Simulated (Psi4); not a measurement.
# B3LYP/6-31G(d) (spherical functions) run of AlGeH4Cl (SMILES [Cl][AlH][GeH3])

Aim: the energy change on altering one bond length of AlGeH4Cl at B3LYP/6-31G* (spherical functions), from 2 runs. 

Program for the calculation: Psi4 1.11.

### Step 1. The system as given

The species is AlGeH4Cl (7 atoms), meant as a singlet with charge 0. SMILES: `[Cl][AlH][GeH3]`. Geometry: relaxed at PBE0-D4/def2-TZVP.

Bond lengths: Cl1–Al2 2.102 Å, Al2–Ge3 2.467 Å, Al2–H4 1.580 Å, Ge3–H5 1.540 Å, Ge3–H6 1.540 Å, Ge3–H7 1.540 Å. Angles: Cl1–Al2–Ge3 116.8°, Cl1–Al2–H4 116.5°, Ge3–Al2–H4 126.7°, Al2–Ge3–H5 111.0°, Al2–Ge3–H6 111.0°, Al2–Ge3–H7 112.3°, H5–Ge3–H6 107.2°, H5–Ge3–H7 107.6°, H6–Ge3–H7 107.6°.

### Step 2. A single-point energy at B3LYP/6-31G(d) (spherical functions)

Contents of input.json:

```json
{
  "schema_name": "qcschema_input",
  "schema_version": 1,
  "molecule": {
    "schema_name": "qcschema_molecule",
    "schema_version": 2,
    "symbols": ["Cl", "Al", "Ge", "H", "H", "H", "H"],
    "geometry": [-4.7229925, -2.88598974, -0.23980625, -0.80388949, -2.48442294, 0.27306543, 0.94694176, 1.81375913, -0.17631145, 0.71715106, -4.97375916, 0.90706854, 0.42651119, 2.87710802, -2.83440021, -0.27212056, 3.64036841, 1.73250091, 3.82423876, 1.88462386, 0.25152255],
    "molecular_charge": 0,
    "molecular_multiplicity": 1,
    "fix_symmetry": "c1",
    "fix_com": true,
    "fix_orientation": true
  },
  "driver": "energy",
  "model": {
    "method": "b3lyp",
    "basis": "6-31G*"
  },
  "keywords": {
    "puream": true,
    "e_convergence": 1e-09,
    "d_convergence": 1e-08,
    "scf_type": "pk",
    "dft_radial_points": 99,
    "dft_spherical_points": 590,
    "scf_properties": ["MULLIKEN_CHARGES", "DIPOLE", "QUADRUPOLE"]
  }
}
```

Launch:

```sh
$ psi4 --qcschema input.json -n 1 --memory 2200MB
```

stdout:

```text
[...]
  Running in c1 symmetry.
[...]
  Nuclear repulsion =  276.638620393276597
[...]
  Multiplicity = 1
[...]
  Nalpha       = 33
  Nbeta        = 33
[...]
    Number of basis functions: 76
[...]
   @RKS iter   1: -2780.24560567660819   -1.89775e+00   3.58875e-02 DIIS/ADIIS
[...]
   @RKS iter  12: -2781.85595879123366    1.36424e-12   3.18214e-09 DIIS
[...]
  @RKS Final Energy: -2781.85595879123366
   => Energetics <=
    Nuclear Repulsion Energy =            276.6386203932765966
    One-Electron Energy =               -4420.9237238923251425
    Two-Electron Energy =                1465.0524778104033885
    DFT Exchange-Correlation Energy =    -102.6233331025877078
    Empirical Dispersion Energy =           0.0000000000000000
    VV10 Nonlocal Energy =                  0.0000000000000000
    Total Energy =                      -2781.8559587912332063
[...]
 Multipole Moments:
 ------------------------------------------------------------------------------------
     Multipole            Electronic (a.u.)      Nuclear  (a.u.)        Total (a.u.)
 ------------------------------------------------------------------------------------
 L = 1.  Multiply by 2.5417464519 to convert [e a0] to [Debye]
 Dipole X            :         56.3024147          -55.7435191            0.5588956
 Dipole Y            :         19.9424254          -19.8906905            0.0517349
 Dipole Z            :          6.1864330           -6.1121303            0.0743027
 Magnitude           :                                                    0.5661817
 L = 2.  Multiply by 1.3450342976 to convert [e a0^2] to [Debye ang]
 Quadrupole XX       :       -469.8559201          431.7037141          -38.1522060
 Quadrupole XY       :       -318.6376962          316.5198447           -2.1178516
[...]
  Mulliken Charges: (a.u.)
   Center  Symbol    Alpha    Beta     Spin     Total
       1    CL     8.62726  8.62726  0.00000 -0.25453
       2    AL     6.28811  6.28811  0.00000  0.42378
       3    GE    16.11001 16.11001  0.00000 -0.22002
       4     H     0.53508  0.53508  0.00000 -0.07015
       5     H     0.47851  0.47851  0.00000  0.04298
       6     H     0.47846  0.47846  0.00000  0.04307
       7     H     0.48257  0.48257  0.00000  0.03487
   Total alpha = 33.00000, Total beta = 33.00000, Total charge = -0.00000
[...]
```

The result, in JSON:

```text
{
 "driver": "energy",
 "model": {
  "method": "b3lyp",
  "basis": "6-31G*"
 },
 "success": true,
 "return_result": -2781.8559587912337,
 "properties": {
  "calcinfo_nbasis": 76,
  "calcinfo_nmo": 76,
  "calcinfo_nalpha": 33,
  "calcinfo_nbeta": 33,
  "calcinfo_natom": 7,
  "nuclear_repulsion_energy": 276.6386203932766,
  "return_energy": -2781.8559587912337,
  "scf_one_electron_energy": -4420.923723892325,
  "scf_two_electron_energy": 1465.0524778104034,
  "scf_xc_energy": -102.62333310258771,
  "scf_dipole_moment": [0.5588956138129504, 0.05173488662729042, 0.07430273921560016],
  "scf_total_energy": -2781.8559587912337,
  "scf_iterations": 12
 }
}
```

Wall time 15 s (1 thread of Intel Xeon Platinum 8259CL at 2.50GHz (Skylake/Cascade Lake), shared host); peak memory 0.91 GiB.

### Step 3. The distorted shape: energy and forces at B3LYP/6-31G(d) (spherical functions)

Contents of run.py:

```python
import psi4

psi4.set_memory(2200000000)
psi4.set_num_threads(1)
psi4.set_output_file('output.dat', False)

molecule = psi4.geometry("""
0 1
Cl    -2.638288    -1.868407    -0.091227
Al    -0.564388    -1.655907     0.180173
Ge     0.501100     0.959800    -0.093300
H      0.240512    -2.973207     0.515673
H      0.225700     1.522500    -1.499900
H     -0.144000     1.926400     0.916800
H      2.023700     0.997300     0.133100
symmetry c1
no_reorient
no_com
""")

psi4.set_options({
    'puream': True,
    'e_convergence': 1e-09,
    'd_convergence': 1e-08,
    'scf_type': 'pk',
    'dft_radial_points': 99,
    'dft_spherical_points': 590,
})

energy_value, wavefunction = psi4.gradient("b3lyp/6-31G*", return_wfn=True)
psi4.oeprop(wavefunction, "DIPOLE", "WIBERG_LOWDIN_INDICES", "MAYER_INDICES")
print('gradient / Eh bohr^-1')
print(energy_value.np.round(6))
print(f'energy = {wavefunction.energy():.10f} Eh')
```

Launch:

```sh
$ python run.py
```

output.dat, shortened:

```text
[...]
  Running in c1 symmetry.
[...]
  Nuclear repulsion =  257.866592709693634
[...]
  Multiplicity = 1
[...]
  Nalpha       = 33
  Nbeta        = 33
[...]
    Number of basis functions: 76
[...]
   @RKS iter   1: -2780.19912372308499   -1.99755e+00   3.58256e-02 ADIIS/DIIS
[...]
   @RKS iter  12: -2781.84315869856664   -3.63798e-12   6.00389e-09 DIIS
[...]
  @RKS Final Energy: -2781.84315869856664
   => Energetics <=
    Nuclear Repulsion Energy =            257.8665927096936343
    One-Electron Energy =               -4383.3168961017127003
    Two-Electron Energy =                1446.1915843967108231
    DFT Exchange-Correlation Energy =    -102.5844397032583686
    Empirical Dispersion Energy =           0.0000000000000000
    VV10 Nonlocal Energy =                  0.0000000000000000
    Total Energy =                      -2781.8431586985666399
[...]
  -Total Gradient:
     Atom            X                  Y                   Z
    ------   -----------------  -----------------  -----------------
       1        0.005834521371     0.000913718826     0.000710538775
       2       -0.016683631462    -0.030911877795     0.002627352921
       3        0.012164132802     0.030037907365    -0.003129349812
       4       -0.000751935709     0.000650282575    -0.000219738940
       5        0.000900774587    -0.000320233334     0.003168385362
       6        0.001771311402    -0.001271352892    -0.002507797369
       7       -0.003241433851     0.000903669285    -0.000650666981
[...]
 Multipole Moments:
 ------------------------------------------------------------------------------------
     Multipole            Electronic (a.u.)      Nuclear  (a.u.)        Total (a.u.)
 ------------------------------------------------------------------------------------
 L = 1.  Multiply by 2.5417464519 to convert [e a0] to [Debye]
 Dipole X            :         64.4016820          -63.8856461            0.5160360
 Dipole Y            :         39.8144421          -39.8791115           -0.0646694
 Dipole Z            :          4.1095119           -4.0223520            0.0871599
 Magnitude           :                                                    0.5273254
[...]
```

Standard output:

```text
gradient / Eh bohr^-1
[[ 0.005835  0.000914  0.000711]
 [-0.016684 -0.030912  0.002627]
 [ 0.012164  0.030038 -0.003129]
 [-0.000752  0.00065  -0.00022 ]
 [ 0.000901 -0.00032   0.003168]
 [ 0.001771 -0.001271 -0.002508]
 [-0.003241  0.000904 -0.000651]]
energy = -2781.8431586986 Eh
```

Run time: 24 s. Hardware: 1 thread of Intel Xeon Platinum 8259CL at 2.50GHz (Skylake/Cascade Lake), shared host; peak memory 0.89 GiB.

### Step 4. Results

At B3LYP/6-31G* (spherical functions):

```
                                                           quantity           value
                                          first shape: total energy  -2781.85596 Eh
                                         first shape: dipole moment          1.44 D
                                           first shape: HOMO energy        -7.53 eV
                                           first shape: LUMO energy        -2.08 eV
                                         first shape: HOMO–LUMO gap         5.46 eV
                                      distorted shape: total energy  -2781.84316 Eh
                                     distorted shape: dipole moment          1.34 D
                                       distorted shape: HOMO energy        -7.09 eV
                                       distorted shape: LUMO energy        -2.04 eV
                                     distorted shape: HOMO–LUMO gap         5.04 eV
                          distorted shape: largest force on an atom      1.811 eV/Å
energy change with the Al2–Ge3 bond stretched from 2.467 to 2.838 Å        0.348 eV
```

In words: With the Al2–Ge3 bond stretched from 2.467 to 2.838 Å the energy rises by 0.35 eV (8.0 kcal/mol). The first shape isn't relaxed at this level, so the change isn't measured from a minimum.
